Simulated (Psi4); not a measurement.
**CuNH2 (SMILES [NH2][Cu]): MP2/aug-cc-pVDZ**

Aim: the vertical ionisation energy of CuNH2 at MP2/aug-cc-pVDZ, from 2 runs. 

The calculation is run with Psi4 1.11.

2 further runs of the same task are left out: 2 that didn't finish.

### Step 1. The system as given

CuNH2 has 4 atoms, charge 0, and is taken as a singlet. As SMILES, `[NH2][Cu]`. The coordinates come from a PBE0-D4/def2-TZVP relaxation.

Bond lengths: N1–Cu2 1.830 Å, N1–H3 1.019 Å, N1–H4 1.019 Å. Angles: Cu2–N1–H3 107.0°, Cu2–N1–H4 107.0°, H3–N1–H4 104.5°.

### Step 2. A single-point energy at MP2/aug-cc-pVDZ

The input, calc.inp:

```
memory 1600 mb

molecule {
  N     -0.52402105     0.47413228     0.22204282
  Cu     2.61462507    -0.56994140     1.23323527
  H     -1.62969981    -1.09887574     0.10487980
  H     -0.35602440     1.08073437    -1.59851933
  units au
  symmetry c1
  no_reorient
  no_com
}

set puream true
set e_convergence 1e-09
set d_convergence 1e-08
set scf_type pk
set num_frozen_docc 6
set mp2_type conv

E, wfn = energy("mp2/aug-cc-pVDZ", return_wfn=True)
```

Started as:

```bash
$ psi4 -n 1 calc.inp calc.out
```

calc.out:

```text
[...]
  Running in c1 symmetry.
[...]
  Nuclear repulsion =   79.397725370565055
[...]
  Multiplicity = 1
[...]
  Nalpha       = 19
  Nbeta        = 19
[...]
    Number of basis functions: 100
[...]
   @RHF iter   1: -1692.20851439816920   -1.31013e+00   3.61614e-02 DIIS/ADIIS
[...]
   @RHF iter  17: -1694.56265576842861   -9.09495e-12   5.07183e-09 DIIS
[...]
    Orbital Energies [Eh]
    ---------------------
    Doubly Occupied:
       1A   -328.807952     2A    -40.837549     3A    -35.637289
       4A    -35.636860     5A    -35.634104     6A    -15.484415
       7A     -5.025909     8A     -3.339888     9A     -3.336493
      10A     -3.335733    11A     -1.037349    12A     -0.573290
      13A     -0.525731    14A     -0.505432    15A     -0.502859
      16A     -0.502795    17A     -0.488825    18A     -0.394053
      19A     -0.320312
[...]
  @RHF Final Energy: -1694.56265576842861
   => Energetics <=
    Nuclear Repulsion Energy =             79.3977253705650554
    One-Electron Energy =               -2524.0670917447669126
    Two-Electron Energy =                 750.1067106057731735
    Total Energy =                      -1694.5626557684286126
[...]
 Multipole Moments:
 ------------------------------------------------------------------------------------
     Multipole            Electronic (a.u.)      Nuclear  (a.u.)        Total (a.u.)
 ------------------------------------------------------------------------------------
 L = 1.  Multiply by 2.5417464519 to convert [e a0] to [Debye]
 Dipole X            :        -68.5159559           70.1702555            1.6542996
 Dipole Y            :         12.4347364          -13.2275160           -0.7927796
 Dipole Z            :        -35.6017418           35.8244830            0.2227412
 Magnitude           :                                                    1.8479232
[...]
	SCS-MP2 Total Energy (a.u.)        : -1695.40208202464214
	SOS-MP2 Total Energy (a.u.)        : -1695.29787985837561
	SCSN-MP2 Total Energy (a.u.)       : -1695.11284320631466
[...]
	SOS-PI-MP2 Total Energy (a.u.)     : -1695.42041720670022
[...]
	MP2 Total Energy (a.u.)            : -1695.48794900885014
[...]
```

It took 86 s on 1 thread of Intel Xeon 6975P-C (Granite Rapids), shared host; peak memory 1.4 GiB.

### Step 3. The doublet cation at the same level

The input, cuh2n.xyz:

```xyz
4
CuH2N
N     -0.277300     0.250900     0.117500
Cu     1.383600    -0.301600     0.652600
H     -0.862400    -0.581500     0.055500
H     -0.188400     0.571900    -0.845900
```

The input, cuh2n_ase.py:

```python
import numpy as np
from ase.calculators.psi4 import Psi4
from ase.io import read

atoms = read('cuh2n.xyz')
calc = Psi4(atoms=atoms, method='mp2', basis='aug-cc-pVDZ', memory='1600MB', num_threads=1, charge=1, multiplicity=2, label='psi4-calc', reference='uhf')
calc.psi4.set_options({'puream': True, 'e_convergence': 1e-09, 'd_convergence': 1e-08, 'scf_type': 'pk', 'num_frozen_docc': 6, 'mp2_type': 'conv', 'maxiter': 200})
atoms.calc = calc

print(f'energy: {atoms.get_potential_energy():.6f} eV')
```

Started as:

```bash
$ python cuh2n_ase.py
```

psi4-calc.dat:

```text
[...]
  Running in c1 symmetry.
[...]
  Nuclear repulsion =   79.397725323578655
[...]
  Multiplicity = 2
[...]
  Nalpha       = 19
  Nbeta        = 18
[...]
    Number of basis functions: 100
[...]
   @UHF iter   1: -1691.95643804039264   -1.05806e+00   3.61266e-02 ADIIS/DIIS
[...]
   @UHF iter  20: -1694.32578224437384   -4.09273e-12   8.13555e-09 DIIS
[...]
   @S^2 Observed:                7.625515775E-01
[...]
    Orbital Energies [Eh]
    ---------------------
    Alpha Occupied:
       1A   -329.061998     2A    -41.087710     3A    -35.888838
       4A    -35.887470     5A    -35.885158     6A    -15.868187
       7A     -5.280556     8A     -3.600707     9A     -3.592060
      10A     -3.591302    11A     -1.438348    12A     -0.920277
      13A     -0.844581    14A     -0.830979    15A     -0.760253
      16A     -0.760029    17A     -0.754746    18A     -0.741316
      19A     -0.690353
    Alpha Virtual:
      20A     -0.172325    21A     -0.102593    22A     -0.101815
      23A     -0.093276    24A     -0.061421    25A     -0.048700
[...]
  @UHF Final Energy: -1694.32578224437384
   => Energetics <=
    Nuclear Repulsion Energy =             79.3977253235786549
    One-Electron Energy =               -2513.5235395840404635
    Two-Electron Energy =                 739.8000320160881529
    Total Energy =                      -1694.3257822443738405
  UHF NO Occupations:
  HONO-2 :   17  A 1.9984076
  HONO-1 :   18  A 1.9971304
[...]
 Multipole Moments:
 ------------------------------------------------------------------------------------
     Multipole            Electronic (a.u.)      Nuclear  (a.u.)        Total (a.u.)
 ------------------------------------------------------------------------------------
 L = 1.  Multiply by 2.5417464519 to convert [e a0] to [Debye]
 Dipole X            :          4.2929566           -4.5308784           -0.2379218
 Dipole Y            :         -1.1461006            0.8489829           -0.2971177
 Dipole Z            :          1.7438504           -2.3019292           -0.5580787
 Magnitude           :                                                    0.6755276
[...]
	SCS-MP2 Total Energy (a.u.)        : -1695.08959661669815
	SOS-MP2 Total Energy (a.u.)        : -1694.99435810532964
	SCSN-MP2 Total Energy (a.u.)       : -1694.82864158439952
[...]
	SOS-PI-MP2 Total Energy (a.u.)     : -1695.10578741548898
[...]
	MP2 Total Energy (a.u.)            : -1695.16864432927582
[...]
```

On the terminal:

```text
energy: -46127.888357 eV
```

It took 96 s on 1 thread of Intel Xeon 6975P-C (Granite Rapids), shared host; peak memory 1.4 GiB.

### Step 4. Results

Level: MP2/aug-cc-pVDZ, 6 core orbitals frozen.

| quantity | value |
| --- | --- |
| singlet CuNH2: total energy | -1695.48795 Eh |
| singlet CuNH2: HOMO energy (Hartree–Fock orbitals) | -8.72 eV |
| singlet CuNH2: LUMO energy (Hartree–Fock orbitals) | -0.08 eV |
| singlet CuNH2: HOMO–LUMO gap (Hartree–Fock orbitals) | 8.63 eV |
| singlet CuNH2: correlation energy (6 core orbitals frozen) | -925.3 mEh |
| doublet cation: total energy | -1695.16864 Eh |
| doublet cation: HOMO energy (Hartree–Fock orbitals) (highest over α and β) | -18.62 eV |
| doublet cation: LUMO energy (Hartree–Fock orbitals) (lowest over α and β) | -5.43 eV |
| doublet cation: correlation energy (6 core orbitals frozen) | -842.9 mEh |
| doublet cation: ⟨S²⟩ of the reference determinant | 0.763 |
| vertical ionisation energy (to the doublet cation) | 8.689 eV |

**Reading.** Removing an electron at fixed nuclei costs 8.69 eV (838 kJ/mol).
